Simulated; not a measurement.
# Si on a two-dimensional sheet of InSb of the honeycomb type: a line through an energy map, part 2 of 4

One line of a two-coordinate grid on Si on a two-dimensional sheet of InSb of the honeycomb type (2 atoms of substrate and one adsorbate in a 1 × 1 cell): position of Si3 along the first surface vector, from above In1 is varied, at position of Si3 along the second surface vector, from above In1 = 0.222.

DFT PBE+D3(BJ), scalar-relativistic, plane waves, PAW.

## Step 5: Grid point (4/9, 2/9) of the map's two axes

Input file input.yaml:

```yaml
crystal:
  lattice:
    - [4.6453220799, 0.0, 0.0]
    - [-2.32266104, 4.0229669299, 0.0]
    - [0.0, 0.0, 17.87455784]
  atoms:
    - { symbol: In, position: [0.3333333333, 0.6666666667, 0.2671147383] }
    - { symbol: Sb, position: [0.6666666667, 0.3333333333, 0.2237817593] }
    - { symbol: Si, position: [0.7777777778, 0.8888888889, 0.4069783379], spin: 2.0 }
basis:
  ecutwfc: 420
kpoints:
  mp_grid: { grid: [6, 6, 1] }
hamiltonian:
  xc: pbe
  pseudopotentials: { kind: paw, paw: { folder: soft_1 } }
  dispersion: d3bj
scf:
  occupations: { method: gaussian, width: 0.05 }
output:
  forces: true
  eigenvalues: true
  populations: true
magnetization:
  spin_polarized: true
efield:
  axis: 3
  dipole_correction: true
  ramp_width: 0.04
```

Started as:

```bash
$ dft run input.yaml --threads 1 --pin off --max-ram 3072MiB --backend cpu --events-out ev --progress --plain --runs-dir out
```

The program printed:

```text
Warning: RAYON_NUM_THREADS=1 ignored (pool sized by the plan → 1); use --threads N
Engine: dft, aarch64-unknown-linux-gnu
Pseudopotentials: kind: paw
Pseudopotential: In, paw, valence charge 13, recommended cutoff 420 eV (normal), <dir>
Pseudopotential: Sb, paw, valence charge 15, recommended cutoff 420 eV (normal), <dir>
Pseudopotential: Si, paw, valence charge 4, recommended cutoff 420 eV (normal), <dir>
Functional definition: PBE
  parameter kappa = 0.804
  parameter beta = 0.06672455060314922
  exchange = pbe_x(kappa = kappa, mu = beta*pi^2/3)
  correlation = pbe_c(beta = beta)
Crystal: 3 atoms, lattice volume = 334.039 Å³
Basis set: ecut = 420 eV, 6533 PW (Γ), exchange–correlation on 64×64×240 points (8 copies of the dense FFT grid, shifted against one another)
Bands: 21, of which v1, the nominal top of the filled ones, is band 16 counted from 1 (15 counted from 0)
Symmetry: 2 space group operations
k-points: 13 of 36 (time reversal used)
Non-local potential: In, projectors of the file, l = 0: 2, l = 1: 2, l = 2: 2, l = 3: 1
Non-local potential: Sb, projectors of the file, l = 0: 2, l = 1: 2, l = 2: 2, l = 3: 1
Non-local potential: Si, projectors of the file, l = 0: 2, l = 1: 2, l = 2: 1
PAW form: soft (Blöchl's): semilocal exchange-correlation on the pseudo side does not see the compensation charge
PAW one-centre angular grid: In, 590 points (default); XC on 64 Gauss nodes
PAW one-centre angular grid: Sb, 590 points (default); XC on 64 Gauss nodes
PAW one-centre angular grid: Si, 110 points (default); XC on 64 Gauss nodes
Initial density: superposition of atomic densities (neutral atoms: chi_scale 0, normalization atom)
Starting moments: Σ|m| = 2 μB on 1 of 3 sites
Initial wavefunctions: pseudopotential atomic-orbital guess
Functional: x = pbe(κ = 0.804, μ = 0.2195149727645171), c = pbe(β = 0.06672455060314922)
iter 1 solved again at ethr=2.84e-3 eV; its pass at ethr=3.10e-3 eV (dr2=9.10e-1 eV) is discarded
SCF iter   1: F=—  HF=-12715.036190 eV  |F-HF|=—  |Δ(HF+E_count)|=         —  Δρ=8.08e-3 (↑8.08e-3 ↓6.16e-3)  dr2=9.25e-1  dr2_m=8.01e-2  M=1.363 μB ∫|m|=1.403 μB  β_m=0.30  ethr=2.84e-3  p=-0.000 e·Å  D=-4.40e-7 V/Å  ΔV_dip=0.00 eV  dr2_dipole=1.29e-1  V_vac-E_F(+/−)=4.89/4.89 eV  ⟨swp⟩=1.0  Hψ=4111  notcnv=0
efield: sawtooth ramp at fractional position 0.7954 (placed from the atoms, in the widest stretch of the axis that holds none; the zero of the levels goes with the place), width 0.0400; the density the first Hamiltonian is built on has a dipole p = -0.000 e·Å; the dipole correction subtracts the counter field D = -4.40e-7 V/Å, which shifts the + side's vacuum level by +0.00 eV against the − side's; the planar-averaged density in the ramp window peaks in size at 6.1e-7 e/Å³
preconditioner: auto → LDOS  [metal: Δε(μ)=0.032 eV  Ē_g=11.077 eV  σ=0.050 eV  W_gap=0.34  n_scr=40 (ndim 8)  ℏωp=9.5 eV  f_vac=0.592  D(μ)=4.68/eV (n_scr^D=14)]
spin=Collinear: LDOS preconditioning applied to the charge; magnetization (m = ρ↑ − ρ↓) channel mixes plain (no charge-response kernel on spin).
SCF iter   2: F=—  HF=-12715.031467 eV  |F-HF|=—  |Δ(HF+E_count)|=   4.72e-3  Δρ=6.56e-3 (↑6.56e-3 ↓4.75e-3)  dr2=6.88e-1  dr2_m=5.53e-2  M=1.179 μB ∫|m|=1.267 μB  β_m=0.30  ethr=2.84e-3  p=-0.002 e·Å  D=-1.03e-3 V/Å  ΔV_dip=0.02 eV  dr2_dipole=1.23e-1  V_vac-E_F(+/−)=4.80/4.78 eV  ⟨swp⟩=1.0  Hψ=546  notcnv=0  κ⁻¹=1.0e0(r=1)
SCF iter   3: F=—  HF=-12715.012279 eV  |F-HF|=—  |Δ(HF+E_count)|=   1.92e-2  Δρ=4.17e-3 (↑4.17e-3 ↓3.13e-3)  dr2=1.46e-1  dr2_m=3.32e-2  M=1.076 μB ∫|m|=1.212 μB  β_m=0.30  ethr=2.15e-3  p=-0.004 e·Å  D=-2.17e-3 V/Å  ΔV_dip=0.04 eV  dr2_dipole=3.16e-2  V_vac-E_F(+/−)=4.55/4.51 eV  ⟨swp⟩=3.6  Hψ=976  notcnv=0  κ⁻¹=3.8e-2(r=2)
SCF iter   4: F=—  HF=-12715.036851 eV  |F-HF|=—  |Δ(HF+E_count)|=   2.46e-2  Δρ=3.23e-3 (↑3.23e-3 ↓2.43e-3)  dr2=6.74e-2  dr2_m=2.23e-2  M=0.987 μB ∫|m|=1.152 μB  β_m=0.30  ethr=4.57e-4  p=-0.002 e·Å  D=-1.31e-3 V/Å  ΔV_dip=0.02 eV  dr2_dipole=1.50e-2  V_vac-E_F(+/−)=4.47/4.44 eV  ⟨swp⟩=2.4  Hψ=896  notcnv=0  defer=17  κ⁻¹=1.0e-2(r=3)
SCF iter   5: F=—  HF=-12715.054832 eV  |F-HF|=—  |Δ(HF+E_count)|=   1.80e-2  Δρ=2.49e-3 (↑2.49e-3 ↓1.93e-3)  dr2=2.66e-2  dr2_m=1.34e-2  M=0.952 μB ∫|m|=1.127 μB  β_m=0.30  ethr=2.11e-4  p=-0.002 e·Å  D=-1.03e-3 V/Å  ΔV_dip=0.02 eV  dr2_dipole=5.20e-3  V_vac-E_F(+/−)=4.39/4.37 eV  ⟨swp⟩=1.9  Hψ=580  notcnv=0  defer=17  κ⁻¹=1.2e-3(r=4)
SCF iter   6: F=—  HF=-12715.065513 eV  |F-HF|=—  |Δ(HF+E_count)|=   1.07e-2  Δρ=1.68e-3 (↑1.68e-3 ↓1.48e-3)  dr2=1.52e-3  dr2_m=7.43e-3  M=0.941 μB ∫|m|=1.118 μB  β_m=0.30  ethr=8.31e-5  p=-0.002 e·Å  D=-1.01e-3 V/Å  ΔV_dip=0.02 eV  dr2_dipole=1.67e-4  V_vac-E_F(+/−)=4.33/4.31 eV  ⟨swp⟩=2.1  Hψ=664  notcnv=0  defer=17  κ⁻¹=1.7e-4(r=5)
SCF iter   7: F=—  HF=-12715.073800 eV  |F-HF|=—  |Δ(HF+E_count)|=   8.29e-3  Δρ=1.35e-3 (↑1.35e-3 ↓1.20e-3)  dr2=9.11e-4  dr2_m=4.91e-3  M=0.915 μB ∫|m|=1.088 μB  β_m=0.30  ethr=4.75e-6  p=-0.002 e·Å  D=-1.21e-3 V/Å  ΔV_dip=0.02 eV  dr2_dipole=1.26e-4  V_vac-E_F(+/−)=4.32/4.30 eV  ⟨swp⟩=2.0  Hψ=717  notcnv=0  defer=17  κ⁻¹=1.2e-4(r=6)
SCF iter   8: F=—  HF=-12715.079507 eV  |F-HF|=—  |Δ(HF+E_count)|=   5.71e-3  Δρ=1.13e-3 (↑1.13e-3 ↓1.04e-3)  dr2=5.31e-4  dr2_m=3.57e-3  M=0.879 μB ∫|m|=1.052 μB  β_m=1.20  ethr=2.85e-6  p=-0.003 e·Å  D=-1.50e-3 V/Å  ΔV_dip=0.03 eV  dr2_dipole=6.11e-5  V_vac-E_F(+/−)=4.33/4.30 eV  ⟨swp⟩=2.0  Hψ=686  notcnv=0  defer=17
Mixer restart at iter 8: flushing history
spin-set hold released at iteration 8 (site moments contracting): the magnetisation degrees of freedom join the quasi-Newton model from the next iteration; the mixer history was flushed
SCF iter   9: F=—  HF=-12715.094690 eV  |F-HF|=—  |Δ(HF+E_count)|=   1.52e-2  Δρ=7.57e-4 (↑7.57e-4 ↓5.63e-4)  dr2=3.06e-3  dr2_m=1.15e-3  M=0.725 μB ∫|m|=0.898 μB  β_m=0.50  ethr=1.66e-6  p=-0.003 e·Å  D=-1.51e-3 V/Å  ΔV_dip=0.03 eV  dr2_dipole=4.28e-4  V_vac-E_F(+/−)=4.32/4.29 eV  ⟨swp⟩=3.0  Hψ=866  notcnv=0  defer=17
density mixer auto → msr1: a metal under ldos (density of states about μ 0.96 of a free-electron gas's, 40 screened modes)
SCF iter  10: F=—  HF=-12715.096284 eV  |F-HF|=—  |Δ(HF+E_count)|=   1.59e-3  Δρ=5.63e-4 (↑5.63e-4 ↓3.86e-4)  dr2=1.66e-3  dr2_m=6.09e-4  M=0.714 μB ∫|m|=0.875 μB  β_m=0.75  ethr=1.66e-6  p=-0.002 e·Å  D=-1.19e-3 V/Å  ΔV_dip=0.02 eV  dr2_dipole=1.92e-4  V_vac-E_F(+/−)=4.31/4.29 eV  ⟨swp⟩=2.0  Hψ=684  notcnv=0  defer=17
SCF iter  11: F=—  HF=-12715.098740 eV  |F-HF|=—  |Δ(HF+E_count)|=   2.46e-3  Δρ=2.08e-4 (↑2.08e-4 ↓1.26e-4)  dr2=4.08e-4  dr2_m=5.81e-5  M=0.670 μB ∫|m|=0.806 μB  β_m=0.83  ethr=1.66e-6  p=-0.003 e·Å  D=-1.50e-3 V/Å  ΔV_dip=0.03 eV  dr2_dipole=4.05e-5  V_vac-E_F(+/−)=4.31/4.29 eV  ⟨swp⟩=3.8  Hψ=1091  notcnv=0  defer=17
SCF iter  12: F=—  HF=-12715.099025 eV  |F-HF|=—  |Δ(HF+E_count)|=   2.85e-4  Δρ=1.13e-4 (↑1.13e-4 ↓8.47e-5)  dr2=6.44e-5  dr2_m=2.29e-5  M=0.654 μB ∫|m|=0.782 μB  β_m=0.87  ethr=1.27e-6  p=-0.003 e·Å  D=-1.75e-3 V/Å  ΔV_dip=0.03 eV  dr2_dipole=3.27e-8  V_vac-E_F(+/−)=4.32/4.29 eV  ⟨swp⟩=3.0  Hψ=1030  notcnv=0  defer=16
SCF iter  13: F=—  HF=-12715.099269 eV  |F-HF|=—  |Δ(HF+E_count)|=   2.44e-4  Δρ=6.22e-5 (↑6.15e-5 ↓6.22e-5)  dr2=2.96e-5  dr2_m=8.92e-6  M=0.620 μB ∫|m|=0.747 μB  β_m=0.94  ethr=2.01e-7  p=-0.004 e·Å  D=-2.26e-3 V/Å  ΔV_dip=0.04 eV  dr2_dipole=1.81e-6  V_vac-E_F(+/−)=4.33/4.29 eV  ⟨swp⟩=3.0  Hψ=1007  notcnv=0  defer=16
SCF iter  14: F=—  HF=-12715.099391 eV  |F-HF|=—  |Δ(HF+E_count)|=   1.22e-4  Δρ=5.06e-5 (↑4.75e-5 ↓5.06e-5)  dr2=1.69e-5  dr2_m=5.40e-6  M=0.585 μB ∫|m|=0.715 μB  β_m=0.97  ethr=9.25e-8  p=-0.004 e·Å  D=-2.40e-3 V/Å  ΔV_dip=0.04 eV  dr2_dipole=6.76e-7  V_vac-E_F(+/−)=4.33/4.29 eV  ⟨swp⟩=4.0  Hψ=1092  notcnv=0  defer=16
SCF iter  15: F=—  HF=-12715.099462 eV  |F-HF|=—  |Δ(HF+E_count)|=   7.07e-5  Δρ=4.15e-5 (↑4.15e-5 ↓3.44e-5)  dr2=1.41e-5  dr2_m=3.41e-6  M=0.555 μB ∫|m|=0.690 μB  β_m=0.98  ethr=5.28e-8  p=-0.004 e·Å  D=-2.34e-3 V/Å  ΔV_dip=0.04 eV  dr2_dipole=4.49e-6  V_vac-E_F(+/−)=4.33/4.28 eV  ⟨swp⟩=3.2  Hψ=1019  notcnv=0  defer=16
SCF iter  16: F=—  HF=-12715.099496 eV  |F-HF|=—  |Δ(HF+E_count)|=   3.36e-5  Δρ=2.85e-5 (↑2.85e-5 ↓2.17e-5)  dr2=4.87e-6  dr2_m=1.58e-6  M=0.539 μB ∫|m|=0.675 μB  β_m=0.99  ethr=4.40e-8  p=-0.004 e·Å  D=-2.05e-3 V/Å  ΔV_dip=0.04 eV  dr2_dipole=1.19e-6  V_vac-E_F(+/−)=4.32/4.29 eV  ⟨swp⟩=3.3  Hψ=1070  notcnv=0  defer=16
SCF iter  17: F=—  HF=-12715.099506 eV  |F-HF|=—  |Δ(HF+E_count)|=   1.03e-5  Δρ=2.03e-5 (↑2.03e-5 ↓1.89e-5)  dr2=1.88e-6  dr2_m=9.37e-7  M=0.534 μB ∫|m|=0.670 μB  β_m=0.63  ethr=1.52e-8  p=-0.003 e·Å  D=-1.83e-3 V/Å  ΔV_dip=0.03 eV  dr2_dipole=1.51e-7  V_vac-E_F(+/−)=4.32/4.29 eV  ⟨swp⟩=3.3  Hψ=1136  notcnv=0  defer=16
SCF iter  18: F=—  HF=-12715.099521 eV  |F-HF|=—  |Δ(HF+E_count)|=   1.48e-5  Δρ=1.08e-5 (↑1.06e-5 ↓1.08e-5)  dr2=5.87e-7  dr2_m=2.93e-7  M=0.519 μB ∫|m|=0.656 μB  β_m=0.99  ethr=5.88e-9  p=-0.003 e·Å  D=-1.67e-3 V/Å  ΔV_dip=0.03 eV  dr2_dipole=9.96e-8  V_vac-E_F(+/−)=4.32/4.29 eV  ⟨swp⟩=3.9  Hψ=1134  notcnv=0  defer=16
SCF iter  19: F=—  HF=-12715.099526 eV  |F-HF|=—  |Δ(HF+E_count)|=   5.00e-6  Δρ=1.09e-5 (↑6.41e-6 ↓1.09e-5)  dr2=1.21e-6  dr2_m=1.44e-7  M=0.507 μB ∫|m|=0.645 μB  β_m=0.99  ethr=1.83e-9  p=-0.003 e·Å  D=-1.58e-3 V/Å  ΔV_dip=0.03 eV  dr2_dipole=2.06e-7  V_vac-E_F(+/−)=4.31/4.29 eV  ⟨swp⟩=3.8  Hψ=1293  notcnv=0  defer=16
SCF iter  20: F=—  HF=-12715.099525 eV  |F-HF|=—  |Δ(HF+E_count)|=   1.22e-6  Δρ=1.21e-5 (↑1.21e-5 ↓9.93e-6)  dr2=2.01e-6  dr2_m=1.75e-7  M=0.514 μB ∫|m|=0.650 μB  β_m=0.83  ethr=1.83e-9  p=-0.003 e·Å  D=-1.68e-3 V/Å  ΔV_dip=0.03 eV  dr2_dipole=2.95e-7  V_vac-E_F(+/−)=4.32/4.29 eV  ⟨swp⟩=4.0  Hψ=1192  notcnv=0  defer=16
SCF iter  21: F=—  HF=-12715.099527 eV  |F-HF|=—  |Δ(HF+E_count)|=   2.18e-6  Δρ=6.02e-6 (↑6.02e-6 ↓4.12e-6)  dr2=3.58e-7  dr2_m=4.62e-8  M=0.508 μB ∫|m|=0.645 μB  β_m=0.73  ethr=1.83e-9  p=-0.003 e·Å  D=-1.64e-3 V/Å  ΔV_dip=0.03 eV  dr2_dipole=5.67e-8  V_vac-E_F(+/−)=4.31/4.29 eV  ⟨swp⟩=4.0  Hψ=1118  notcnv=0  defer=16
SCF iter  22: F=—  HF=-12715.099527 eV  |F-HF|=—  |Δ(HF+E_count)|=   6.41e-7  Δρ=3.22e-6 (↑3.22e-6 ↓2.01e-6)  dr2=2.82e-8  dr2_m=1.90e-8  M=0.505 μB ∫|m|=0.642 μB  β_m=0.86  ethr=3.13e-10  p=-0.003 e·Å  D=-1.61e-3 V/Å  ΔV_dip=0.03 eV  dr2_dipole=2.07e-9  V_vac-E_F(+/−)=4.31/4.29 eV  ⟨swp⟩=7.9  Hψ=2866  notcnv=0
SCF iter  23: F=—  HF=-12715.099528 eV  |F-HF|=—  |Δ(HF+E_count)|=   3.19e-7  Δρ=1.84e-6 (↑1.84e-6 ↓1.12e-6)  dr2=1.17e-8  dr2_m=6.06e-9  M=0.503 μB ∫|m|=0.640 μB  β_m=0.93  ethr=8.80e-11  p=-0.003 e·Å  D=-1.61e-3 V/Å  ΔV_dip=0.03 eV  dr2_dipole=1.46e-9  V_vac-E_F(+/−)=4.31/4.29 eV  ⟨swp⟩=6.4  Hψ=2396  notcnv=0
SCF iter  24: F=—  HF=-12715.099528 eV  |F-HF|=—  |Δ(HF+E_count)|=   1.19e-7  Δρ=7.84e-7 (↑7.84e-7 ↓6.82e-7)  dr2=7.41e-9  dr2_m=9.58e-10  M=0.502 μB ∫|m|=0.639 μB  β_m=0.87  ethr=3.66e-11  p=-0.003 e·Å  D=-1.61e-3 V/Å  ΔV_dip=0.03 eV  dr2_dipole=2.81e-10  V_vac-E_F(+/−)=4.31/4.29 eV  ⟨swp⟩=6.0  Hψ=2214  notcnv=0
SCF iter  25: F=—  HF=-12715.099528 eV  |F-HF|=—  |Δ(HF+E_count)|=   1.88e-8  Δρ=4.56e-7 (↑4.56e-7 ↓3.87e-7)  dr2=1.72e-9  dr2_m=3.28e-10  M=0.502 μB ∫|m|=0.638 μB  β_m=0.87  ethr=2.32e-11  p=-0.003 e·Å  D=-1.61e-3 V/Å  ΔV_dip=0.03 eV  dr2_dipole=1.50e-10  V_vac-E_F(+/−)=4.31/4.29 eV  ⟨swp⟩=4.9  Hψ=2009  notcnv=0
SCF iter  26: F=—  HF=-12715.099528 eV  |F-HF|=—  |Δ(HF+E_count)|=   6.14e-9  Δρ=2.22e-7 (↑2.22e-7 ↓2.06e-7)  dr2=3.97e-10  dr2_m=8.58e-11  M=0.501 μB ∫|m|=0.638 μB  β_m=0.84  ethr=5.39e-12  p=-0.003 e·Å  D=-1.61e-3 V/Å  ΔV_dip=0.03 eV  dr2_dipole=2.55e-11  V_vac-E_F(+/−)=4.31/4.29 eV  ⟨swp⟩=4.2  Hψ=1645  notcnv=0
SCF iter  27: F=-12715.099528 eV  HF=-12715.099528 eV  |F-HF|=6.00e-11  |Δ(HF+E_count)|=   1.60e-9  Δρ=7.86e-8 (↑7.86e-8 ↓6.64e-8)  dr2=2.90e-11  dr2_m=1.31e-11  M=0.501 μB ∫|m|=0.638 μB  ethr=1.24e-12  p=-0.003 e·Å  D=-1.61e-3 V/Å  ΔV_dip=0.03 eV  dr2_dipole=2.41e-12  V_vac-E_F(+/−)=4.31/4.28 eV  ⟨swp⟩=3.7  Hψ=1384  notcnv=0
SCF 1 converged in 27 iterations: F = -12715.099528 eV  dr2 = 2.90e-11
SCF converged after 27 iterations
Magnetization: 0.5013 μB (16.2507 up, 15.7493 down)
Absolute magnetization: 0.6396 μB (∫|ρ↑−ρ↓|, with the PAW one-centre terms)
Spin contamination: 0.0589 ħ² per cell (⟨S²⟩ above its minimum at these occupations)
Per-site moments (μB) at R_I (Å): [(-0.0030504418398146207, 1.151528721991169), (-0.017333131820456968, 1.151528721991169), (0.29199896634177286, 1.2678515774776888)]
Free energy (F): -12715.099528 eV
Harris-Foulkes:  -12715.099528 eV  (|F-HF|=6.00e-11)
Internal energy: -12715.094644 eV  (E = F + TS)
E sigma→0 (E₀):  -12715.097086 eV
Entropy (-TS):   -0.004884 eV (-1.628 meV/atom)
Fermi energy:    -1.179315 eV
Dipole field:    D = -0.001609 V/Å  (p = -0.002970 e·Å, saw-weighted, corrected)
Work function:   Φ+ = 4.3137 eV   Φ− = 4.2850 eV
Levels:          The Fermi level and band energies are counted from a zero that moves with the ramp; work functions are not
--- Per-component energies (eV) ---
  E_band       = -521.472334
  E_kinetic    = 412.605185
  E_local      = -12393.837317  (includes V_loc(G=0)·N_el)
  E_nonlocal   = 739.527495
  E_hartree    = 5788.005735
  E_xc         = -292.332796
  E_vxc        = -219.694872  (∫ρ·V_xc dr)
  E_paw        = -9263.927880  (= ΣΔE_a)
  E_vpaw       = -636.037869  (= ΣTr[D̂ρ^β])
  E_aug_tail   = 0.000325  (compensation charges beyond the density's cutoff)
  E_efield     = 0.000002  (sawtooth field / dipole correction)
  E_vefield    = -0.047013  (∫n·V_field dr)
  E_ewald      = 2295.431534
  E_disp       = -0.566927  (pairwise vdW)
  E_smearing   = -0.004884  (= −TS)
  E_closure    = 0.000000  (closes the sum)
  Σ components = -12715.099528   (vs F -12715.099528, Δ=0.00e0)
--- Forces (eV/Å), atoms counted from 1 ---
  atom   1  In     0.19591168     0.11310966     1.17742846
  atom   2  Sb     0.08879298     0.05126465    -0.10094210
  atom   3  Si    -0.28470522    -0.16437464    -1.07649450
  max |Σ_I F_I| component: 8.14e-6 eV/Å
--- Band table (eV; the first three rows and the last of 26) ---
  k-point 0 ↑: bands = ["-29.9901", "-29.9847", "-29.9784", "-29.9630", "-29.9624", "-15.8092", "-15.7992", "-15.7788", "-15.7220", "-15.7069", "-11.2644", "-8.3653", "-4.1023", "-1.9361", "-1.9350", "-1.1237", "-0.9823", "-0.3030", "-0.2762", "1.8324", "2.2161"]
  k-point 1 ↑: bands = ["-29.9900", "-29.9847", "-29.9786", "-29.9628", "-29.9623", "-15.8257", "-15.7924", "-15.7631", "-15.7235", "-15.7084", "-11.0612", "-8.2889", "-4.5291", "-3.0608", "-2.3434", "-1.1596", "-0.7046", "-0.4972", "0.2552", "2.1164", "2.4936"]
  k-point 2 ↑: bands = ["-29.9897", "-29.9847", "-29.9789", "-29.9627", "-29.9618", "-15.8479", "-15.7780", "-15.7443", "-15.7269", "-15.7097", "-10.5301", "-8.1820", "-5.8852", "-3.1425", "-2.9047", "-1.6868", "-1.0206", "-0.7963", "0.3515", "1.9767", "3.3210"]
  k-point 12 ↓: bands = ["-29.9975", "-29.9906", "-29.9842", "-29.9642", "-29.9610", "-15.8496", "-15.7842", "-15.7447", "-15.7250", "-15.7046", "-10.2118", "-7.4858", "-6.8134", "-3.1115", "-2.9690", "-1.9284", "-0.6922", "-0.2345", "0.5417", "1.2809", "3.8931"]
--- Löwdin populations: 3 sites ---
  site symbol       q [e]    m [muB]
     0     In     13.0701    -0.0089
     1     Sb     14.8991    -0.0508
     2     Si      3.9520     0.5580
  spilling = 0.002463 (of n_electrons = 32.000000)
```

Wall time 48 s (1 thread of Arm Neoverse V1, shared host); peak memory 0.53 GiB.

Read from this run: work function 4.31 eV (top face), 4.28 eV (bottom face).

[end of part 2 of 4]
